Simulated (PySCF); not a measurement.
# C5H6Ge: core binding energies at several levels of theory, part 2 of 4

PySCF 2.14.0. Atoms count from 0.

## 5. Core-electron binding energies: PBE0, X2C

What the job is given:

```
{"job": {"kind": "xps", "xc": "PBE0"}, "charge": 0, "multiplicity": 1}
C      3.981493     0.461601     1.410218
C      2.891898     0.181747     0.945798
C      1.665097    -0.135255     0.423213
C      0.571500    -0.425479    -0.045814
Ge    -1.151486    -0.839743    -0.751079
C     -2.386834     0.588920    -0.279394
H      4.943720     0.706880     1.820656
H     -1.009634    -0.980863    -2.276609
H     -1.589963    -2.185806    -0.148270
H     -2.452641     0.685435     0.813322
H     -3.387690     0.371007    -0.679129
H     -2.036335     1.542806    -0.697830
```

Level: delta-SCF UKS PBE0, pcX-2 on the ionised atom, pcseg-1 elsewhere, spin-free X2C.

Output:

```text
ground state, core basis on atom 0 (C), 158 functions
  cycle   1  E = -2287.51319089  |g| = 3.90e-01
  cycle   2  E = -2287.51671000  |g| = 3.58e-01
  cycle   3  E = -2287.55080908  |g| = 7.44e-02
  cycle   4  E = -2287.55162228  |g| = 5.11e-02
  cycle   5  E = -2287.55234449  |g| = 1.32e-02
  cycle   6  E = -2287.55239260  |g| = 1.95e-03
  cycle   7  E = -2287.55239147  |g| = 1.04e-03
  cycle   8  E = -2287.55239286  |g| = 2.36e-04
  E(ground) = -2287.55524514 Eh
hole in C 1s of atom 0
  cycle   1  E = -2276.30706941  |g| = 1.51e+00
  cycle   2  E = -2274.61466243  |g| = 2.17e+00
  cycle   3  E = -2276.58009204  |g| = 7.10e-01
  cycle   4  E = -2276.72463647  |g| = 5.25e-01
  cycle   5  E = -2276.87583225  |g| = 2.03e-01
  cycle   6  E = -2276.89481405  |g| = 4.15e-02
  cycle   7  E = -2276.89591404  |g| = 1.62e-02
  cycle   8  E = -2276.89611228  |g| = 7.92e-03
  cycle   9  E = -2276.89619415  |g| = 4.15e-03
  cycle  10  E = -2276.89628868  |g| = 2.33e-03
  cycle  11  E = -2276.89631067  |g| = 8.18e-04
  cycle  12  E = -2276.89631047  |g| = 4.52e-04
  E(ion) = -2276.89918776 Eh   <S^2> = 0.8160   hole on atom = 1.000   binding energy = 289.966 eV
ground state, core basis on atom 1 (C), 158 functions
  cycle   1  E = -2287.55419649  |g| = 6.27e-02
  cycle   2  E = -2287.55357918  |g| = 5.51e-02
  cycle   3  E = -2287.55379168  |g| = 4.65e-02
  cycle   4  E = -2287.55434903  |g| = 2.62e-03
  cycle   5  E = -2287.55435100  |g| = 4.09e-04
  E(ground) = -2287.55725007 Eh
hole in C 1s of atom 1
  cycle   1  E = -2276.30146270  |g| = 1.52e+00
  cycle   2  E = -2274.52823972  |g| = 2.25e+00
  cycle   3  E = -2276.55167885  |g| = 6.61e-01
  cycle   4  E = -2276.55036055  |g| = 7.16e-01
  cycle   5  E = -2276.84292420  |g| = 1.91e-01
  cycle   6  E = -2276.85927497  |g| = 9.31e-02
  cycle   7  E = -2276.86393672  |g| = 3.10e-02
  cycle   8  E = -2276.86451129  |g| = 8.90e-03
  cycle   9  E = -2276.86466653  |g| = 5.71e-03
  cycle  10  E = -2276.86484944  |g| = 4.07e-03
  cycle  11  E = -2276.86495965  |g| = 1.87e-03
  cycle  12  E = -2276.86497581  |g| = 9.07e-04
  cycle  13  E = -2276.86498203  |g| = 4.57e-04
  E(ion) = -2276.86790307 Eh   <S^2> = 0.8217   hole on atom = 1.000   binding energy = 290.872 eV
ground state, core basis on atom 2 (C), 158 functions
  cycle   1  E = -2287.55409078  |g| = 6.09e-02
  cycle   2  E = -2287.55400780  |g| = 2.79e-02
  cycle   3  E = -2287.55392511  |g| = 3.29e-02
  cycle   4  E = -2287.55416433  |g| = 1.01e-02
  cycle   5  E = -2287.55419327  |g| = 3.93e-04
  cycle   6  E = -2287.55419391  |g| = 2.32e-04
  E(ground) = -2287.55708593 Eh
hole in C 1s of atom 2
  cycle   1  E = -2276.30650797  |g| = 1.52e+00
  cycle   2  E = -2275.15142248  |g| = 2.02e+00
  cycle   3  E = -2276.70746086  |g| = 5.75e-01
  cycle   4  E = -2276.78934034  |g| = 4.09e-01
  cycle   5  E = -2276.87178128  |g| = 1.38e-01
  cycle   6  E = -2276.88000691  |g| = 5.68e-02
  cycle   7  E = -2276.88191566  |g| = 1.50e-02
  cycle   8  E = -2276.88210626  |g| = 6.28e-03
  cycle   9  E = -2276.88220675  |g| = 4.22e-03
  cycle  10  E = -2276.88230258  |g| = 2.58e-03
  cycle  11  E = -2276.88234385  |g| = 9.16e-04
  cycle  12  E = -2276.88234662  |g| = 5.34e-04
  cycle  13  E = -2276.88234728  |g| = 2.49e-04
  E(ion) = -2276.88527697 Eh   <S^2> = 0.8097   hole on atom = 1.000   binding energy = 290.395 eV
ground state, core basis on atom 3 (C), 158 functions
  cycle   1  E = -2287.55377385  |g| = 6.36e-02
  cycle   2  E = -2287.55279761  |g| = 6.69e-02
  cycle   3  E = -2287.55342644  |g| = 4.57e-02
  cycle   4  E = -2287.55397790  |g| = 2.87e-03
  cycle   5  E = -2287.55398128  |g| = 7.78e-04
  cycle   6  E = -2287.55398153  |g| = 1.56e-04
  E(ground) = -2287.55684066 Eh
hole in C 1s of atom 3
  cycle   1  E = -2276.31725209  |g| = 1.52e+00
  cycle   2  E = -2274.46915594  |g| = 2.30e+00
  cycle   3  E = -2276.58794998  |g| = 7.33e-01
  cycle   4  E = -2276.77579935  |g| = 4.62e-01
  cycle   5  E = -2276.87821297  |g| = 2.63e-01
  cycle   6  E = -2276.91119047  |g| = 4.51e-02
  cycle   7  E = -2276.91212801  |g| = 2.62e-02
  cycle   8  E = -2276.91253442  |g| = 6.38e-03
  cycle   9  E = -2276.91264835  |g| = 4.43e-03
  cycle  10  E = -2276.91278462  |g| = 2.02e-03
  cycle  11  E = -2276.91279992  |g| = 9.96e-04
  cycle  12  E = -2276.91280068  |g| = 5.35e-04
  cycle  13  E = -2276.91280290  |g| = 2.72e-04
  E(ion) = -2276.91569644 Eh   <S^2> = 0.8285   hole on atom = 1.000   binding energy = 289.560 eV
ground state, core basis on atom 5 (C), 158 functions
  cycle   1  E = -2287.54906945  |g| = 6.05e-02
  cycle   2  E = -2287.54873007  |g| = 4.19e-02
  cycle   3  E = -2287.54859323  |g| = 4.69e-02
  cycle   4  E = -2287.54919437  |g| = 7.65e-03
  cycle   5  E = -2287.54920970  |g| = 8.23e-04
  cycle   6  E = -2287.54921156  |g| = 3.40e-04
  E(ground) = -2287.55198511 Eh
hole in C 1s of atom 5
  cycle   1  E = -2276.32188867  |g| = 1.51e+00
  cycle   2  E = -2275.88098293  |g| = 1.64e+00
  cycle   3  E = -2276.84773477  |g| = 2.98e-01
  cycle   4  E = -2276.84510059  |g| = 2.86e-01
  cycle   5  E = -2276.89148719  |g| = 4.77e-02
  cycle   6  E = -2276.89267882  |g| = 1.42e-02
  cycle   7  E = -2276.89277695  |g| = 7.67e-03
  cycle   8  E = -2276.89280466  |g| = 2.98e-03
  cycle   9  E = -2276.89280992  |g| = 1.02e-03
  cycle  10  E = -2276.89281194  |g| = 4.46e-04
  E(ion) = -2276.89554615 Eh   <S^2> = 0.7636   hole on atom = 1.000   binding energy = 289.976 eV
```

Wall time 83 s (1 thread of Arm Neoverse N1, shared host); peak memory 0.61 GiB.

The holes in one table. −ε is the ground-state orbital energy:

```tsv
hole	stands for	environment	ΔSCF (eV)	−ε (eV)	⟨S²⟩
C1s on C0	C0	terminal alkyne carbon	289.97	279.0	0.816
C1s on C1	C1	alkyne carbon	290.87	279.2	0.822
C1s on C2	C2	alkyne carbon	290.39	279.1	0.810
C1s on C3	C3	alkyne carbon	289.56	278.8	0.829
C1s on C5	C5	methyl carbon bonded to Ge	289.98	278.5	0.764
```

## 6. Core holes by ΔSCF: PBE, X2C

Same as in step 5 but for these lines:

```diff
@@ -1,2 +1,2 @@
-{"job": {"kind": "xps", "xc": "PBE0"}, "charge": 0, "multiplicity": 1}
+{"job": {"kind": "xps", "xc": "PBE"}, "charge": 0, "multiplicity": 1}
 C      3.981493     0.461601     1.410218
```

Level: delta-SCF UKS PBE, pcX-2 on the ionised atom, pcseg-1 elsewhere, spin-free X2C.

Output:

```text
ground state, core basis on atom 0 (C), 158 functions
  cycle   1  E = -2287.41430981  |g| = 5.59e-01
  cycle   2  E = -2287.33594896  |g| = 7.44e-01
  cycle   3  E = -2287.49031789  |g| = 1.65e-01
  cycle   4  E = -2287.49376545  |g| = 1.24e-01
  cycle   5  E = -2287.49817202  |g| = 3.05e-02
  cycle   6  E = -2287.49840346  |g| = 1.23e-02
  cycle   7  E = -2287.49842595  |g| = 6.63e-03
  cycle   8  E = -2287.49844110  |g| = 6.31e-04
  cycle   9  E = -2287.49844068  |g| = 2.05e-04
  E(ground) = -2287.50238630 Eh
hole in C 1s of atom 0
  cycle   1  E = -2276.27023061  |g| = 1.53e+00
  cycle   2  E = -2271.38562276  |g| = 2.88e+00
  cycle   3  E = -2276.12365643  |g| = 1.03e+00
  cycle   4  E = -2276.37996837  |g| = 8.46e-01
  cycle   5  E = -2276.75661669  |g| = 4.42e-01
  cycle   6  E = -2276.85449424  |g| = 1.07e-01
  cycle   7  E = -2276.85701510  |g| = 7.83e-02
  cycle   8  E = -2276.86048271  |g| = 2.46e-02
  cycle   9  E = -2276.86071479  |g| = 1.33e-02
  cycle  10  E = -2276.86081860  |g| = 2.88e-03
  cycle  11  E = -2276.86082316  |g| = 1.70e-03
  cycle  12  E = -2276.86082458  |g| = 4.76e-04
  E(ion) = -2276.86480494 Eh   <S^2> = 0.7853   hole on atom = 1.000   binding energy = 289.463 eV
ground state, core basis on atom 1 (C), 158 functions
  cycle   1  E = -2287.49986359  |g| = 7.80e-02
  cycle   2  E = -2287.49764964  |g| = 9.69e-02
  cycle   3  E = -2287.49812028  |g| = 8.57e-02
  cycle   4  E = -2287.49996820  |g| = 2.00e-02
  cycle   5  E = -2287.50008331  |g| = 6.84e-03
  cycle   6  E = -2287.50009394  |g| = 5.32e-04
  cycle   7  E = -2287.50009606  |g| = 2.07e-04
  E(ground) = -2287.50410254 Eh
hole in C 1s of atom 1
  cycle   1  E = -2276.26367270  |g| = 1.53e+00
  cycle   2  E = -2269.67406692  |g| = 3.07e+00
  cycle   3  E = -2275.46186150  |g| = 1.24e+00
  cycle   4  E = -2276.29064368  |g| = 9.35e-01
  cycle   5  E = -2276.71699282  |g| = 4.19e-01
  cycle   6  E = -2276.78630117  |g| = 2.70e-01
  cycle   7  E = -2276.82449736  |g| = 1.03e-01
  cycle   8  E = -2276.82893817  |g| = 5.39e-02
  cycle   9  E = -2276.83036231  |g| = 5.79e-03
  cycle  10  E = -2276.83038859  |g| = 3.70e-03
  cycle  11  E = -2276.83040020  |g| = 1.63e-03
  cycle  12  E = -2276.83040544  |g| = 8.57e-04
  cycle  13  E = -2276.83040668  |g| = 3.99e-04
  E(ion) = -2276.83444911 Eh   <S^2> = 0.7792   hole on atom = 1.000   binding energy = 290.336 eV
ground state, core basis on atom 2 (C), 158 functions
  cycle   1  E = -2287.49971515  |g| = 7.57e-02
  cycle   2  E = -2287.49896044  |g| = 5.91e-02
  cycle   3  E = -2287.49752035  |g| = 9.23e-02
  cycle   4  E = -2287.49964828  |g| = 2.65e-02
  cycle   5  E = -2287.49984994  |g| = 7.39e-03
  cycle   6  E = -2287.49986582  |g| = 5.30e-04
  cycle   7  E = -2287.49986661  |g| = 1.82e-04
  E(ground) = -2287.50386595 Eh
hole in C 1s of atom 2
  cycle   1  E = -2276.26846076  |g| = 1.53e+00
  cycle   2  E = -2272.51588041  |g| = 2.89e+00
  cycle   3  E = -2276.33263663  |g| = 8.86e-01
  cycle   4  E = -2275.77217665  |g| = 1.25e+00
  cycle   5  E = -2276.74663794  |g| = 4.01e-01
  cycle   6  E = -2276.82756751  |g| = 1.96e-01
  cycle   7  E = -2276.83537271  |g| = 1.33e-01
  cycle   8  E = -2276.84594566  |g| = 2.69e-02
  cycle   9  E = -2276.84633835  |g| = 1.00e-02
  cycle  10  E = -2276.84640813  |g| = 2.53e-03
  cycle  11  E = -2276.84641676  |g| = 1.11e-03
  cycle  12  E = -2276.84641734  |g| = 6.48e-04
  cycle  13  E = -2276.84641693  |g| = 3.51e-04
  E(ion) = -2276.85046645 Eh   <S^2> = 0.7778   hole on atom = 1.000   binding energy = 289.894 eV
ground state, core basis on atom 3 (C), 158 functions
  cycle   1  E = -2287.49907398  |g| = 7.91e-02
  cycle   2  E = -2287.49493565  |g| = 1.26e-01
  cycle   3  E = -2287.49727685  |g| = 8.52e-02
  cycle   4  E = -2287.49919632  |g| = 2.60e-02
  cycle   5  E = -2287.49938244  |g| = 1.93e-03
  cycle   6  E = -2287.49938118  |g| = 5.06e-04
  cycle   7  E = -2287.49938294  |g| = 1.69e-04
  E(ground) = -2287.50333484 Eh
hole in C 1s of atom 3
  cycle   1  E = -2276.27826043  |g| = 1.54e+00
  cycle   2  E = -2272.82840148  |g| = 2.82e+00
  cycle   3  E = -2276.09364838  |g| = 1.14e+00
  cycle   4  E = -2276.62571792  |g| = 6.04e-01
  cycle   5  E = -2276.67016995  |g| = 6.15e-01
  cycle   6  E = -2276.86332702  |g| = 1.41e-01
  cycle   7  E = -2276.86895835  |g| = 1.08e-01
  cycle   8  E = -2276.87447641  |g| = 1.46e-02
  cycle   9  E = -2276.87459165  |g| = 4.61e-03
  cycle  10  E = -2276.87461117  |g| = 1.69e-03
  cycle  11  E = -2276.87461282  |g| = 1.20e-03
  cycle  12  E = -2276.87461632  |g| = 5.54e-04
  cycle  13  E = -2276.87461596  |g| = 2.35e-04
  E(ion) = -2276.87861933 Eh   <S^2> = 0.7909   hole on atom = 1.000   binding energy = 289.113 eV
ground state, core basis on atom 5 (C), 158 functions
  cycle   1  E = -2287.49516950  |g| = 7.40e-02
  cycle   2  E = -2287.49408534  |g| = 6.69e-02
  cycle   3  E = -2287.49243768  |g| = 9.93e-02
  cycle   4  E = -2287.49515005  |g| = 2.37e-02
  cycle   5  E = -2287.49530566  |g| = 6.98e-03
  cycle   6  E = -2287.49531817  |g| = 1.33e-03
  cycle   7  E = -2287.49531946  |g| = 2.55e-04
  E(ground) = -2287.49917139 Eh
hole in C 1s of atom 5
  cycle   1  E = -2276.27988019  |g| = 1.52e+00
  cycle   2  E = -2270.55399896  |g| = 2.98e+00
  cycle   3  E = -2276.16479184  |g| = 9.25e-01
  cycle   4  E = -2276.17199041  |g| = 1.00e+00
  cycle   5  E = -2276.68025555  |g| = 5.10e-01
  cycle   6  E = -2276.81104812  |g| = 2.74e-01
  cycle   7  E = -2276.83344304  |g| = 1.95e-01
  cycle   8  E = -2276.85206829  |g| = 3.33e-02
  cycle   9  E = -2276.85257076  |g| = 1.20e-02
  cycle  10  E = -2276.85264331  |g| = 3.51e-03
  cycle  11  E = -2276.85265063  |g| = 7.16e-04
  cycle  12  E = -2276.85265010  |g| = 2.45e-04
  E(ion) = -2276.85645635 Eh   <S^2> = 0.7612   hole on atom = 1.000   binding energy = 289.603 eV
```

Run time: 36 s. Hardware: 1 thread of Arm Neoverse N1, shared host; peak memory 0.61 GiB.

Binding energies by hole, beside the orbital energy of the ground state; the difference holds orbital relaxation and, for a density functional, its self-interaction error:

```tsv
hole	stands for	environment	ΔSCF (eV)	−ε (eV)	⟨S²⟩
C1s on C0	C0	terminal alkyne carbon	289.46	269.6	0.785
C1s on C1	C1	alkyne carbon	290.34	269.9	0.779
C1s on C2	C2	alkyne carbon	289.89	269.7	0.778
C1s on C3	C3	alkyne carbon	289.11	269.4	0.791
C1s on C5	C5	methyl carbon bonded to Ge	289.60	269.3	0.761
```

(Continued in part 3 of 4.)
